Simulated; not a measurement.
# NaBeH2: one candidate of a structure search, part 2 of 2

The task: take a trial cell of NaBeH2 to zero force and stress.

DFT PBE, scalar-relativistic, plane waves, PAW. Earlier steps stand in the parts before.

### Step 4. Final relaxation

The end of the coarse run is made exact in the group found at a tolerance of 0.06 Å and reduced to its primitive cell.

input.yaml

```yaml
crystal:
  lattice:
    - [-1.1532726752, 2.9765424916, 3.2821992829]
    - [1.1532726752, -2.9765424916, 3.2821992829]
    - [1.1532726752, 2.9765424916, -3.2821992829]
  atoms:
    - { symbol: Na, position: [0.0, 0.0, 0.0] }
    - { symbol: Be, position: [0.5, 0.0, 0.5] }
    - { symbol: H, position: [0.337887968, 0.337887968, 0.0] }
    - { symbol: H, position: [0.662112032, 0.662112032, 0.0] }
basis:
  ecutwfc: 420
kpoints:
  mp_grid: { grid: [22, 22, 22] }
hamiltonian:
  xc: pbe
scf:
  occupations: { method: gaussian, width: 0.1 }
output:
  forces: true
  stress: true
  eigenvalues: true
  write_density: true
  write_potential: true
  elf: true
  volumetric_format: npy
relax:
  adjacent_minimum: "off"
  f_tol: 0.01
  max_steps: 80
  cell: { stress_tol: 0.05 }
```

Command:

```sh
dft run input.yaml --threads 1 --pin off --max-ram 2048MiB --backend cpu --events-out ev --progress --plain --runs-dir out
```

What it wrote:

```text
Warning: RAYON_NUM_THREADS=1 ignored (pool sized by the plan → 1); use --threads N
Engine: dft, aarch64-unknown-linux-gnu
Pseudopotentials: kind: paw
Pseudopotential: Na, paw, valence charge 9, recommended cutoff 420 eV (normal), Na.paw
Pseudopotential: Be, paw, valence charge 2, recommended cutoff 420 eV (normal), Be.paw
Pseudopotential: H, paw, valence charge 1, recommended cutoff 420 eV (normal), H.paw
Functional definition: PBE
  parameter kappa = 0.804
  parameter beta = 0.06672455060314922
  exchange = pbe_x(kappa = kappa, mu = beta*pi^2/3)
  correlation = pbe_c(beta = beta)
Crystal: 4 atoms, lattice volume = 45.068 Å³
Basis set: ecut = 420 eV, 893 PW (Γ), exchange–correlation on 64×64×64 points (8 copies of the dense FFT grid, shifted against one another)
Bands: 11, of which v1, the nominal top of the filled ones, is band 7 counted from 1 (6 counted from 0)
Symmetry: 8 space group operations
Space group: Immm (ITA 71), of the structure as read, at distance tolerance 3.6e-5 Å
k-points: 1530 of 10648
Non-local potential: Na, projectors of the file, l = 0: 3, l = 1: 2, l = 2: 1
Non-local potential: Be, projectors of the file, l = 0: 2, l = 1: 2, l = 2: 1
Non-local potential: H, projectors of the file, l = 0: 2, l = 1: 1
PAW form: soft (Blöchl's): semilocal exchange-correlation on the pseudo side does not see the compensation charge
PAW one-centre angular grid: Na, 110 points (default); XC on 64 Gauss nodes
PAW one-centre angular grid: Be, 110 points (default); XC on 64 Gauss nodes
PAW one-centre angular grid: H, 110 points (default); XC on 64 Gauss nodes
Initial density: superposition of atomic densities (neutral atoms: chi_scale 0, normalization atom), corrected by the library's trained network
Initial wavefunctions: pseudopotential atomic-orbital guess
Functional: x = pbe(κ = 0.804, μ = 0.2195149727645171), c = pbe(β = 0.06672455060314922)
SCF iter   1: F=—  HF=-1609.632306 eV  |F-HF|=—  |Δ(HF+E_count)|=         —  Δρ=3.14e-3  dr2=5.80e-3  ethr=1.77e-3  ⟨swp⟩=5.2  Hψ=106347  notcnv=0
preconditioner: auto → none  [metal: Δε(μ)=0.014 eV  Ē_g=9.600 eV  σ=0.100 eV  W_gap=0.08  n_scr=8 (ndim 8)  ℏωp=12.4 eV  f_vac=0.000  D(μ)=0.39/eV (n_scr^D=0)  sad-step TF]
SCF iter   2: F=—  HF=-1609.632370 eV  |F-HF|=—  |Δ(HF+E_count)|=   6.43e-5  Δρ=2.01e-3  dr2=3.28e-3  ethr=4.47e-5  ⟨swp⟩=1.0  Hψ=29080  notcnv=0
SCF iter   3: F=—  HF=-1609.632629 eV  |F-HF|=—  |Δ(HF+E_count)|=   2.58e-4  Δρ=1.08e-3  dr2=7.82e-4  ethr=2.52e-5  ⟨swp⟩=2.1  Hψ=19856  notcnv=0
SCF iter   4: F=—  HF=-1609.632408 eV  |F-HF|=—  |Δ(HF+E_count)|=   2.21e-4  Δρ=3.61e-4  dr2=7.59e-5  ethr=6.02e-6  ⟨swp⟩=2.5  Hψ=24471  notcnv=0
SCF iter   5: F=—  HF=-1609.632348 eV  |F-HF|=—  |Δ(HF+E_count)|=   5.94e-5  Δρ=1.40e-4  dr2=1.84e-5  ethr=5.84e-7  ⟨swp⟩=2.3  Hψ=24366  notcnv=0  defer=1
SCF iter   6: F=—  HF=-1609.632341 eV  |F-HF|=—  |Δ(HF+E_count)|=   6.91e-6  Δρ=4.15e-5  dr2=1.36e-6  ethr=1.41e-7  ⟨swp⟩=2.0  Hψ=18932  notcnv=0  defer=1
SCF iter   7: F=-1609.632341 eV  HF=-1609.632341 eV  |F-HF|=4.70e-8  |Δ(HF+E_count)|=   5.63e-7  Δρ=7.52e-6  dr2=5.83e-8  ethr=7.69e-10  ⟨swp⟩=7.6  Hψ=99396  notcnv=0
SCF 1 converged in 7 iterations: F = -1609.632341 eV  dr2 = 5.83e-8
relax step   1: F+E_penalty+E_count = -1609.63234062 eV  Δ(F+E_penalty+E_count) = +0.000e0 eV  max|allowed force component| = 1.189e-2 eV/Å  Δτ_max = 0.0000 Å  P = -0.118 GPa  Ω = 45.068 Å³  (7 SCF iters, dr2 threshold 1.00e-7 eV, accepted)
Crystal: 4 atoms, lattice volume = 44.727 Å³
Basis set: ecut = 420 eV, 889 PW (Γ), exchange–correlation on 64×64×64 points (8 copies of the dense FFT grid, shifted against one another)
Initial density: handed on by an earlier stage of this run
Initial wavefunctions: those handed on with the density
iter 1 solved again at ethr=1.13e-6 eV; its pass at ethr=3.10e-3 eV (dr2=1.47e-4 eV) is discarded
SCF iter   1: F=—  HF=-1609.633201 eV  |F-HF|=—  |Δ(HF+E_count)|=         —  Δρ=5.76e-4  dr2=1.47e-4  ethr=1.13e-6  ⟨swp⟩=2.0  Hψ=123276  notcnv=0
preconditioner: auto → none  [metal: Δε(μ)=0.006 eV  Ē_g=9.608 eV  σ=0.100 eV  W_gap=0.04  n_scr=8 (ndim 8)  ℏωp=12.4 eV  f_vac=0.000  D(μ)=0.39/eV (n_scr^D=0)]
SCF iter   2: F=—  HF=-1609.633103 eV  |F-HF|=—  |Δ(HF+E_count)|=   9.75e-5  Δρ=2.08e-4  dr2=1.52e-5  ethr=1.13e-6  ⟨swp⟩=2.0  Hψ=20006  notcnv=0
SCF iter   3: F=—  HF=-1609.633101 eV  |F-HF|=—  |Δ(HF+E_count)|=   2.30e-6  Δρ=4.33e-5  dr2=5.61e-7  ethr=1.17e-7  ⟨swp⟩=2.0  Hψ=19640  notcnv=0
SCF iter   4: F=-1609.633101 eV  HF=-1609.633101 eV  |F-HF|=3.54e-10  |Δ(HF+E_count)|=   4.88e-8  Δρ=1.29e-5  dr2=4.12e-8  ethr=3.08e-9  ⟨swp⟩=9.0  Hψ=116316  notcnv=0
SCF 2 converged in 4 iterations: F = -1609.633101 eV  dr2 = 4.12e-8
  Residual-converged pass: ⟨swp⟩=1.0  Hψ=22959  notcnv=0  max |occ|·‖R‖ = 7.1e-9 eV (tolerance 1.0e-8 eV)  dr2=4.12e-8  dr2_onsite=6.05e-9  max |Δocc| = 4.7e-10
relax step   2: F+E_penalty+E_count = -1609.63310103 eV  Δ(F+E_penalty+E_count) = -7.604e-4 eV  max|allowed force component| = 4.563e-3 eV/Å  Δτ_max = 0.0025 Å  P = +0.045 GPa  Ω = 44.727 Å³  energy of the carried Pulay correction = +2.154e-4 eV  (4 SCF iters, dr2 threshold 4.00e-7 eV, accepted)
Crystal: 4 atoms, lattice volume = 44.799 Å³
iter 1 solved again at ethr=3.30e-8 eV; its pass at ethr=3.10e-3 eV (dr2=4.29e-6 eV) is discarded
SCF iter   1: F=—  HF=-1609.633136 eV  |F-HF|=—  |Δ(HF+E_count)|=         —  Δρ=7.40e-5  dr2=4.41e-6  ethr=3.30e-8  ⟨swp⟩=2.0  Hψ=123047  notcnv=0
preconditioner: auto → none  [metal: Δε(μ)=0.009 eV  Ē_g=9.596 eV  σ=0.100 eV  W_gap=0.05  n_scr=8 (ndim 8)  ℏωp=12.4 eV  f_vac=0.000  D(μ)=0.39/eV (n_scr^D=0)]
SCF iter   2: F=—  HF=-1609.633081 eV  |F-HF|=—  |Δ(HF+E_count)|=   5.55e-5  Δρ=3.25e-5  dr2=2.30e-7  ethr=3.30e-8  ⟨swp⟩=2.0  Hψ=19706  notcnv=0
SCF iter   3: F=—  HF=-1609.633081 eV  |F-HF|=—  |Δ(HF+E_count)|=   1.01e-7  Δρ=1.36e-5  dr2=3.98e-8  ethr=1.42e-10  ⟨swp⟩=7.8  Hψ=93516  notcnv=0
SCF iter   4: F=-1609.633081 eV  HF=-1609.633081 eV  |F-HF|=5.30e-11  |Δ(HF+E_count)|=   2.95e-8  Δρ=1.52e-6  dr2=5.85e-10  ethr=1.42e-10  ⟨swp⟩=7.6  Hψ=84641  notcnv=0
SCF 3 converged in 4 iterations: F = -1609.633081 eV  dr2 = 5.85e-10
relax step   3: F+E_penalty+E_count = -1609.63308069 eV  Δ(F+E_penalty+E_count) = +2.034e-5 eV  max|allowed force component| = 3.578e-3 eV/Å  Δτ_max = 0.0008 Å  P = +0.021 GPa  Ω = 44.799 Å³  energy of the carried Pulay correction = +1.701e-4 eV  (4 SCF iters, dr2 threshold 1.84e-8 eV, accepted)
Initial wavefunctions: pseudopotential atomic-orbital guess (no wavefunctions were taken with the density)
iter 1 solved again at ethr=7.40e-7 eV; its pass at ethr=3.10e-3 eV (dr2=9.62e-5 eV) is discarded
SCF iter   1: F=—  HF=-1609.632967 eV  |F-HF|=—  |Δ(HF+E_count)|=         —  Δρ=1.81e-5  dr2=1.50e-8  ethr=7.40e-7  ⟨swp⟩=2.1  Hψ=146417  notcnv=0
eigensolver tolerance schedule: the retry pair's looser diagonalisation over-reported the residual by 6425.31 of it (diagonalisation noise at an unbounded share of the residual, at the tolerance the schedule requests for it); recorded, not acted on — ethr = c·dr2/N_el stays at c = 1.0e-1
preconditioner: auto → none  [metal: Δε(μ)=0.008 eV  Ē_g=9.597 eV  σ=0.100 eV  W_gap=0.04  n_scr=8 (ndim 8)  ℏωp=12.4 eV  f_vac=0.000  D(μ)=0.39/eV (n_scr^D=0)]
SCF iter   2: F=—  HF=-1609.632913 eV  |F-HF|=—  |Δ(HF+E_count)|=   5.44e-5  Δρ=9.46e-6  dr2=4.75e-9  ethr=1.15e-10  ⟨swp⟩=2.4  Hψ=27587  notcnv=0
SCF iter   3: F=—  HF=-1609.632913 eV  |F-HF|=—  |Δ(HF+E_count)|=   3.59e-8  Δρ=2.09e-6  dr2=1.20e-9  ethr=3.65e-11  ⟨swp⟩=2.5  Hψ=22993  notcnv=0
SCF iter   4: F=—  HF=-1609.632913 eV  |F-HF|=—  |Δ(HF+E_count)|=   1.05e-9  Δρ=3.91e-7  dr2=1.02e-10  ethr=9.20e-12  ⟨swp⟩=2.0  Hψ=20698  notcnv=0
SCF iter   5: F=-1609.632913 eV  HF=-1609.632913 eV  |F-HF|=9.09e-13  |Δ(HF+E_count)|=  2.27e-11  Δρ=4.94e-8  dr2=2.63e-13  ethr=1.00e-12  ⟨swp⟩=5.9  Hψ=58446  notcnv=0
SCF 4 converged in 5 iterations: F = -1609.632913 eV  dr2 = 2.63e-13
relax step   4: F+E_penalty+E_count = -1609.63291297 eV  Δ(F+E_penalty+E_count) = +1.677e-4 eV  max|allowed force component| = 3.572e-3 eV/Å  Δτ_max = 0.0000 Å  P = +0.018 GPa  Ω = 44.799 Å³  stress off target by 3.54e-2 GPa  SCF on the basis re-selected at this cell (its energy is not comparable with the rows above)  (5 SCF iters)
basis re-selected at this cell: Δ(F+E_penalty+E_count) = +1.677e-4 eV, ΔP = -0.003 GPa vs the last step (what re-selecting the basis moved, of the pressure what is left beyond the Pulay correction that the steps carried, after the strain that the cell walked since its last selection, with what the two solves' SCF thresholds leave and, on support functions, any second-order correction that the steps lacked; it is no measure of the basis error at this ecutwfc). This SCF's stress stands 3.54e-2 GPa from its target on what of the cell is left free (relax.cell.stress_tol is 5.00e-2 GPa) and its largest allowed force component is 3.57e-3 eV/Å (relax.f_tol is 1.00e-2 eV/Å): within both
SCF converged after 5 iterations
Free energy (F): -1609.632913 eV
Harris-Foulkes:  -1609.632913 eV  (|F-HF|=9.09e-13)
Internal energy: -1609.630972 eV  (E = F + TS)
E sigma→0 (E₀):  -1609.631943 eV
Entropy (-TS):   -0.001941 eV (-0.485 meV/atom)
Fermi energy:    3.653184 eV
--- Per-component energies (eV) ---
  E_band       = -240.904033
  E_kinetic    = 167.645045
  E_local      = -1491.956710  (includes V_loc(G=0)·N_el)
  E_nonlocal   = 122.161055
  E_hartree    = 548.327884
  E_xc         = -75.942888
  E_vxc        = -93.116638  (∫ρ·V_xc dr)
  E_paw        = -323.515898  (= ΣΔE_a)
  E_vpaw       = -42.290023  (= ΣTr[D̂ρ^β])
  E_aug_tail   = -0.002537  (compensation charges beyond the density's cutoff)
  E_ewald      = -556.346923
  E_smearing   = -0.001941  (= −TS)
  E_closure    = -0.000000  (closes the sum)
  Σ components = -1609.632913   (vs F -1609.632913, Δ=0.00e0)
--- Forces (eV/Å), atoms counted from 1 ---
  atom   1  Na     0.00000000     0.00000000     0.00000000
  atom   2  Be     0.00000000     0.00000000    -0.00000000
  atom   3  H      0.00000000     0.00000000    -0.00357151
  atom   4  H      0.00000000     0.00000000     0.00357151
  max |Σ_I F_I| component: 4.34e-19 eV/Å
--- Stress (GPa, compression-positive) ---
        0.035411       0.000000       0.000000
        0.000000       0.014382       0.000000
        0.000000       0.000000       0.004789
  P = ⅓ Tr σ = 0.0182 GPa (0.182 kbar)
--- Band table (eV; the first three rows and the last of 1530) ---
  k-point 0: bands = ["-50.5724", "-22.3977", "-22.3873", "-22.0795", "-5.4363", "-1.5916", "3.4914", "4.7681", "6.5143", "9.1612", "10.4062"]
  k-point 1: bands = ["-50.5689", "-22.3947", "-22.3842", "-22.1013", "-5.3892", "-1.5462", "3.4735", "4.8930", "6.5895", "9.1797", "10.4642"]
  k-point 2: bands = ["-50.5588", "-22.3856", "-22.3753", "-22.1647", "-5.2493", "-1.4103", "3.4571", "5.2262", "6.8144", "9.2322", "10.6386"]
  k-point 1529: bands = ["-50.5723", "-22.4008", "-22.3916", "-22.0796", "-4.4209", "-2.7036", "1.5211", "3.1382", "9.8881", "12.8765", "13.9075"]
--- Relaxed structure (3 steps of the walk, 3 accepted, 1 SCFs on fresh bases) ---
  F+E_penalty+E_count = -1609.63291297 eV   max|allowed force component| = 3.572e-3 eV/Å   (the final SCF, on the basis selected at the relaxed cell)
  cell:  # Å, volume = 44.7987 Å³
    - [-1.155190595990008, 2.9715722024350586, 3.2626143959399827]
    - [1.155190595990008, -2.9715722024350586, 3.2626143959399827]
    - [1.155190595990008, 2.9715722024350586, -3.2626143959399827]
  atoms:
    - { symbol: Na, position: [4.129099420219919e-21, 4.12909942021997e-21, -5.080436400005721e-35] }
    - { symbol: Be, position: [0.5, -1.8924984198936037e-19, 0.5] }
    - { symbol: H, position: [0.337628822455209, 0.337628822455209, -1.7395509606879068e-19] }
    - { symbol: H, position: [0.6623711775447909, 0.6623711775447909, -2.942881208131543e-19] }
```

Run time: 2.9 min. Hardware: 1 thread of Arm Neoverse V2, shared host; peak memory 1 GiB.

Step by step:

```csv
step,energy from step 1 (eV/cell),largest force component (eV/Å),pressure (GPa),volume (Å³)
1,0.0000,0.0119,-0.12,45.07
2,-0.0008,0.0046,0.04,44.73
3,-0.0007,0.0036,0.02,44.80
4,-0.0006,0.0036,0.02,44.80
```

Step 1 is the start. Step 4 repeats the geometry before it on a plane-wave basis chosen anew for that cell, so its energy need not be comparable with the rows above.

Lengths and angles in the start's conventional setting:

|  | before | after | change |
| --- | --- | --- | --- |
| a (Å) | 2.307 | 2.310 | +0.2 % |
| b (Å) | 5.953 | 5.943 | -0.2 % |
| c (Å) | 6.564 | 6.525 | -0.6 % |
| volume (Å³/atom) | 11.27 | 11.20 | -0.6 % |
| shortest distance (Å) | 1.569 | 1.567 | -0.1 % |
| space group (0.01 Å) | Immm | Immm | same |

Forces and stress were held to the start's 8 operations: a distortion of lower symmetry was not tested.

The maps below are laid out on this run's own conventional cell (a, b, c = 2.310, 5.943, 6.525 Å).

Density in a lattice plane of the grid's cell (edges 2.31 and 6.53 Å, at 0.000 of the third edge), which holds Na and Be and H.

Values in e/Å³, 12 rows by 6 columns:
```
 4.10  1.45  0.15  0.05  0.15  1.45
 0.11  0.09  0.05  0.04  0.05  0.09
 0.33  0.23  0.11  0.07  0.11  0.23
 1.77  0.72  0.26  0.16  0.26  0.72
 0.64  0.48  0.29  0.20  0.29  0.48
 0.29  0.27  0.17  0.05  0.17  0.27
 0.64  0.48  0.29  0.20  0.29  0.48
 1.77  0.72  0.26  0.16  0.26  0.72
 0.33  0.23  0.11  0.07  0.11  0.23
 0.11  0.09  0.05  0.04  0.05  0.09
 4.10  1.45  0.15  0.05  0.15  1.45
20.73  9.45  0.44  0.08  0.44  9.45
```
Columns run along the first of these edges and rows up along the second, over one cell in 6 and 12 even steps from the bottom left corner. Atoms in the plane (fractional): Na at (0.00, 0.00), Be at (0.50, 0.50), H at (0.00, 0.34), H at (0.00, 0.66).

ELF in the same plane.

Values, 12 rows by 6 columns:
```
0.58 0.53 0.12 0.01 0.12 0.53
0.06 0.06 0.05 0.04 0.05 0.05
0.99 0.95 0.49 0.14 0.48 0.95
1.00 0.99 0.76 0.27 0.76 0.99
0.94 0.90 0.52 0.12 0.52 0.90
0.41 0.31 0.02 0.00 0.02 0.31
0.94 0.90 0.52 0.12 0.52 0.90
1.00 0.99 0.76 0.27 0.76 0.99
0.99 0.95 0.48 0.14 0.49 0.95
0.06 0.05 0.05 0.04 0.05 0.06
0.58 0.53 0.12 0.01 0.12 0.53
0.14 0.54 0.43 0.01 0.43 0.54
```
Columns run along the first of these edges and rows up along the second, over one cell in 6 and 12 even steps from the bottom left corner. Atoms in the plane (fractional): Na at (0.00, 0.00), Be at (0.50, 0.50), H at (0.00, 0.34), H at (0.00, 0.66).

Both are smooth fields of the valence electrons: close to the nuclei they are not physical.

Maxima of ELF outside the ion cores: 1.00 at H; 0.56 on the Be–Na line, 1.2 Å from Be.

### Step 5. Summary of results

What follows sums up all 2 parts. Changes of volume or cell count from the first structure of part 1.

| quantity | value |
| --- | --- |
| symmetry at the end (tolerance 0.05 Å) | space group Immm (No. 71) |
| conventional cell | a = 2.310 Å, b = 5.943 Å, c = 6.525 Å, α = 90.00°, β = 90.00°, γ = 90.00° |
| volume | 11.20 Å³/atom |
| energy over the elements (uncorrected; H, N, O, F and Cl as molecules) | +0.32 eV/atom |
| gap on the mesh | none (metal) |

**Reading.** The space group Immm (No. 71) is kept, and the volume per atom grows by 20.3 % from the first guess. The formation energy is positive, so the separate elements lie lower. No finished test with a distortion of lower symmetry is shown, so the end may be a saddle point.
